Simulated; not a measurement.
# MnNiPd2: the cost of one run

All numbers below are computed with an electronic-structure code (DFT PBE, scalar-relativistic, plane waves, PAW).

## Step 1: The structure to begin with

The cell holds 12 atoms (Mn3Ni3Pd6): a = 5.164 Å, b = 5.164 Å, c = 6.498 Å, α = 97.61°, β = 97.61°, γ = 109.47°.

The sites of an ideal bcc lattice, at a guessed lattice constant, take 3 Ni, 6 Pd, 3 Mn (sublattices apart by semicolons), with a shake of 0.02 Å. Warren-Cowley parameters of the first shell (negative: unlike neighbours preferred): Mn-Ni -0.17, Mn-Pd -0.25, Ni-Pd -0.42. In a cell this small the draw can fall short of the order aimed at.

As a file:

```
CELL_PARAMETERS angstrom
-2.98137 -2.98137 2.98137
-2.98137 2.98137 -2.98137
1.49068 -4.47205 -4.47205
ATOMIC_POSITIONS crystal
Mn 0.15871 0.66211 0.66668
Mn 0.33403 0.83918 0.32809
Mn 0.00848 0.00490 0.00084
Ni 0.66518 0.66863 0.66119
Ni 0.16291 0.16461 0.66420
Ni 0.83994 0.33101 0.33888
Pd 0.67125 0.16059 0.66632
Pd 0.83192 0.83237 0.33289
Pd 0.34048 0.33521 0.33501
Pd 0.50518 0.50328 0.00772
Pd 0.00613 0.50161 0.00341
Pd 0.49506 0.99909 0.99956
```

## Step 2: Relaxing on a coarse mesh

Cell and atoms move without symmetry, on a coarse mesh with loose thresholds.

The input, input.yaml:

```yaml
crystal:
  lattice:
    - [-2.98136598, -2.98136598, 2.98136598]
    - [-2.98136598, 2.98136598, -2.98136598]
    - [1.49068299, -4.47204897, -4.47204897]
  atoms:
    - { symbol: Mn, position: [0.1587097293, 0.6621086814, 0.6666779131], spin: 4.0 }
    - { symbol: Mn, position: [0.3340308461, 0.8391835006, 0.328088819], spin: 4.0 }
    - { symbol: Mn, position: [0.0084837484, 0.0048956011, 0.0008439994], spin: 4.0 }
    - { symbol: Ni, position: [0.665176277, 0.6686272867, 0.6611854571], spin: 2.0 }
    - { symbol: Ni, position: [0.1629123229, 0.1646118122, 0.6642037785], spin: 2.0 }
    - { symbol: Ni, position: [0.8399363091, 0.3310114103, 0.3388773303], spin: 2.0 }
    - { symbol: Pd, position: [0.6712475123, 0.1605885434, 0.6663246795] }
    - { symbol: Pd, position: [0.8319167188, 0.8323708644, 0.3328947063] }
    - { symbol: Pd, position: [0.3404818047, 0.3352069221, 0.3350133175] }
    - { symbol: Pd, position: [0.5051849829, 0.5032785765, 0.0077183766] }
    - { symbol: Pd, position: [0.0061273557, 0.5016086903, 0.003406402] }
    - { symbol: Pd, position: [0.4950602019, 0.9990887103, 0.9995571644] }
  symmetry: { detect: false }
basis:
  ecutwfc: 420
kpoints:
  mp_grid: { grid: [3, 3, 2], shift: [0.0, 0.0, 0.5] }
hamiltonian:
  xc: pbe
scf:
  occupations: { method: gaussian, width: 0.1 }
  lower_state_search: "off"
output:
  forces: true
  stress: true
  eigenvalues: true
  populations: true
magnetization:
  spin_polarized: true
relax:
  adjacent_minimum: "off"
  f_tol: 0.04
  max_steps: 50
  cell: { stress_tol: 0.3 }
```

Launch:

```
$ dft run input.yaml --threads 4 --pin off --max-ram 9216MiB --backend cpu --events-out ev --progress --plain --runs-dir out
```

Q: Estimate wall time and peak memory on 4 threads of Arm Neoverse V1, shared host.

About 6.4 min, with a peak of 0.95 GiB.
